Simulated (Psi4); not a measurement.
**DSD-PBEP86/def2-SVP (core potential, density fitting for correlation) run of CdHSCl (SMILES [SH][Cd][Cl])**

Aim: the energy change on altering one bond length of CdHSCl at DSD-PBEP86/def2-SVP (core potential, density fitting for correlation), from 2 runs. 

The results are computed with Psi4 1.11.

**1. Starting point**

CdHSCl has 4 atoms, charge 0, and is taken as a singlet. As SMILES, `[SH][Cd][Cl]`. Geometry: relaxed at PBE0-D4/def2-TZVP.

Bond lengths: S1–Cd2 2.324 Å, Cd2–Cl3 2.278 Å, S1–H4 1.344 Å. Angles: S1–Cd2–Cl3 179.2°, Cd2–S1–H4 93.2°.

**2. The energy at DSD-PBEP86/def2-SVP (core potential, density fitting for correlation)**

cdclhs.py

```python
import psi4

psi4.set_memory(1600000000)
psi4.set_num_threads(1)
psi4.core.set_output_file('cdclhs.out', False)

geom = psi4.geometry("""
0 1
S     -1.648800     0.212500    -0.478600
Cd     0.420300    -0.458800     0.339300
Cl     2.433900    -1.144100     1.154000
H     -1.149900     1.330100    -1.035000
symmetry c1
""")

psi4.set_options({
    'basis': 'def2-SVP',
    'puream': True,
    'e_convergence': 1e-09,
    'd_convergence': 1e-08,
    'scf_type': 'pk',
    'dft_radial_points': 99,
    'dft_spherical_points': 590,
    'num_frozen_docc': 10,
})

E, wfn = psi4.energy("DSD-PBEP86", return_wfn=True)
print(f'DSD-PBEP86 energy: {E:.10f} Eh')
for k, v in sorted(psi4.core.scalar_variables().items()):
    print(f'{k:45s} {v:18.10f}')
```

The run is started by

```sh
$ python cdclhs.py
```

cdclhs.out:

```text
[...]
    !!!  WARNING: ECP capability is in beta. Please check occupations closely.  !!!
[...]
  Running in c1 symmetry.
[...]
  Nuclear repulsion =  195.131405373945427
[...]
  Multiplicity = 1
[...]
  Nalpha       = 27
  Nbeta        = 27
[...]
    Number of basis functions: 72
[...]
   @RKS iter   1: -1025.12978662874389   -9.74153e-01   4.98538e-03 ADIIS/DIIS
[...]
   @RKS iter  11: -1025.23122648091839   -5.22959e-12   8.87611e-09 DIIS
[...]
    Orbital Energies [Eh]
    ---------------------
    Doubly Occupied:
       1A   -103.608411     2A    -90.839419     3A    -10.143496
       4A     -8.601946     5A     -7.714829     6A     -7.711572
       7A     -7.711497     8A     -6.382798     9A     -6.381262
      10A     -6.377937    11A     -4.656062    12A     -3.069709
      13A     -3.068525    14A     -3.067535    15A     -0.959661
      16A     -0.875925    17A     -0.730823    18A     -0.729048
      19A     -0.726640    20A     -0.726587    21A     -0.719287
      22A     -0.491896    23A     -0.440053    24A     -0.394732
      25A     -0.393398    26A     -0.383452    27A     -0.339001
[...]
  @RKS Final Energy: -1025.23122648091839
   => Energetics <=
    Nuclear Repulsion Energy =            195.1314053739454266
    One-Electron Energy =               -1872.1633458750247883
    Two-Electron Energy =                 671.7065442984817309
    DFT Exchange-Correlation Energy =     -19.9058302783206607
    Empirical Dispersion Energy =           0.0000000000000000
    VV10 Nonlocal Energy =                  0.0000000000000000
    Total Energy =                      -1025.2312264809183944
[...]
 Multipole Moments:
 ------------------------------------------------------------------------------------
     Multipole            Electronic (a.u.)      Nuclear  (a.u.)        Total (a.u.)
 ------------------------------------------------------------------------------------
 L = 1.  Multiply by 2.5417464519 to convert [e a0] to [Debye]
 Dipole X            :          2.1243455           -2.3425691           -0.2182237
 Dipole Y            :         -1.6360438            2.0541089            0.4180651
 Dipole Z            :          1.3989250           -1.6896396           -0.2907146
 Magnitude           :                                                    0.5539991
[...]
```

On the terminal:

```text
DSD-PBEP86 energy: -1025.5522915295 Eh
CURRENT ENERGY                                  -1025.5522915295
CURRENT REFERENCE ENERGY                        -1025.2312264809
DD SOLVATION ENERGY                                 0.0000000000
DFT FUNCTIONAL TOTAL ENERGY                     -1025.2312264809
DFT TOTAL ENERGY                                -1025.5522915295
DFT VV10 ENERGY                                     0.0000000000
DFT XC ENERGY                                     -19.9058302783
DOUBLE-HYBRID CORRECTION ENERGY                    -0.3210650486
DSD-PBEP86 DOUBLE-HYBRID CORRECTION ENERGY         -0.3210650486
DSD-PBEP86 TOTAL ENERGY                         -1025.5522915295
GRID ELECTRONS ALPHA                               26.9999998518
GRID ELECTRONS BETA                                26.9999998518
GRID ELECTRONS TOTAL                               53.9999997035
NUCLEAR REPULSION ENERGY                          195.1314053739
ONE-ELECTRON ENERGY                             -1872.1633458750
PCM POLARIZATION ENERGY                             0.0000000000
PE ENERGY                                           0.0000000000
SCF ITERATION ENERGY                            -1025.2312264809
SCF ITERATIONS                                     11.0000000000
SCF TOTAL ENERGY                                -1025.2312264809
TWO-ELECTRON ENERGY                               671.7065442985
XC GRID RADIAL POINTS                              99.0000000000
XC GRID SPHERICAL POINTS                          590.0000000000
XC GRID TOTAL POINTS                           220685.0000000000
```

Wall time 9.3 s (1 thread of AMD EPYC 7R43 (Zen 3), shared host); peak memory 0.59 GiB.

**3. The distorted shape at the same level**

cdclhs_ase.py

```python
import numpy as np
from ase.calculators.psi4 import Psi4
from ase import Atoms

atoms = Atoms(['S', 'Cd', 'Cl', 'H'], positions=[
    [-1.723634, 0.044863, -0.395141],
    [0.345466, -0.626437, 0.422759],
    [2.359066, -1.311737, 1.237459],
    [-1.149900, 1.330100, -1.035000],
])
calc = Psi4(atoms=atoms, method='dsd-pbep86', basis='def2-SVP', memory='1600MB', num_threads=1, charge=0, multiplicity=1, label='cdclhs')
calc.psi4.set_options({'puream': True, 'e_convergence': 1e-09, 'd_convergence': 1e-08, 'scf_type': 'pk', 'dft_radial_points': 99, 'dft_spherical_points': 590, 'num_frozen_docc': 10})
atoms.calc = calc

print(f'energy: {atoms.get_potential_energy():.6f} eV')
```

The run is started by

```sh
$ python cdclhs_ase.py
```

cdclhs.dat:

```text
[...]
    !!!  WARNING: ECP capability is in beta. Please check occupations closely.  !!!
[...]
  Running in c1 symmetry.
[...]
  Nuclear repulsion =  194.131145198745486
[...]
  Multiplicity = 1
[...]
  Nalpha       = 27
  Nbeta        = 27
[...]
    Number of basis functions: 72
[...]
   @RKS iter   1: -1025.10696201452720   -1.06577e+00   5.13010e-03 ADIIS/DIIS
[...]
   @RKS iter  11: -1025.21577279032385   -7.04858e-12   8.86090e-09 DIIS
[...]
    Orbital Energies [Eh]
    ---------------------
    Doubly Occupied:
       1A   -103.608388     2A    -90.851630     3A    -10.143470
       4A     -8.611100     5A     -7.714805     6A     -7.711544
       7A     -7.711471     8A     -6.391918     9A     -6.390267
      10A     -6.386859    11A     -4.656013    12A     -3.069641
      13A     -3.068480    14A     -3.067517    15A     -0.959505
      16A     -0.856116    17A     -0.730366    18A     -0.729018
      19A     -0.726559    20A     -0.726515    21A     -0.715994
      22A     -0.467286    23A     -0.439959    24A     -0.394701
      25A     -0.393181    26A     -0.383725    27A     -0.339101
[...]
  @RKS Final Energy: -1025.21577279032385
   => Energetics <=
    Nuclear Repulsion Energy =            194.1311451987454859
    One-Electron Energy =               -1870.1435943655146730
    Two-Electron Energy =                 670.6867388843174922
    DFT Exchange-Correlation Energy =     -19.8900625078721731
    Empirical Dispersion Energy =           0.0000000000000000
    VV10 Nonlocal Energy =                  0.0000000000000000
    Total Energy =                      -1025.2157727903238538
[...]
 Multipole Moments:
 ------------------------------------------------------------------------------------
     Multipole            Electronic (a.u.)      Nuclear  (a.u.)        Total (a.u.)
 ------------------------------------------------------------------------------------
 L = 1.  Multiply by 2.5417464519 to convert [e a0] to [Debye]
 Dipole X            :          2.0197130           -2.2434746           -0.2237616
 Dipole Y            :         -1.8814468            2.2760924            0.3946456
 Dipole Z            :          1.5221038           -1.8001553           -0.2780515
 Magnitude           :                                                    0.5320968
[...]
```

Standard output:

```text
energy: -27906.311429 eV
```

Wall time 8.7 s (1 thread of AMD EPYC 7R43 (Zen 3), shared host); peak memory 0.6 GiB.

**4. What came out**

At DSD-PBEP86/def2-SVP (core potential, density fitting for correlation), 10 core orbitals frozen:

```
                                                         quantity           value
                                        first shape: total energy  -1025.55229 Eh
                   first shape: HOMO energy (SCF part's orbitals)        -9.22 eV
                   first shape: LUMO energy (SCF part's orbitals)         0.18 eV
                 first shape: HOMO–LUMO gap (SCF part's orbitals)         9.41 eV
                                    distorted shape: total energy  -1025.53804 Eh
               distorted shape: HOMO energy (SCF part's orbitals)        -9.23 eV
               distorted shape: LUMO energy (SCF part's orbitals)         0.16 eV
             distorted shape: HOMO–LUMO gap (SCF part's orbitals)         9.38 eV
energy change with the S1–H4 bond stretched from 1.344 to 1.546 Å        0.388 eV
```

In words: With the S1–H4 bond stretched from 1.344 to 1.546 Å the energy rises by 0.39 eV (8.9 kcal/mol). The first shape isn't relaxed at this level, so the change isn't measured from a minimum.
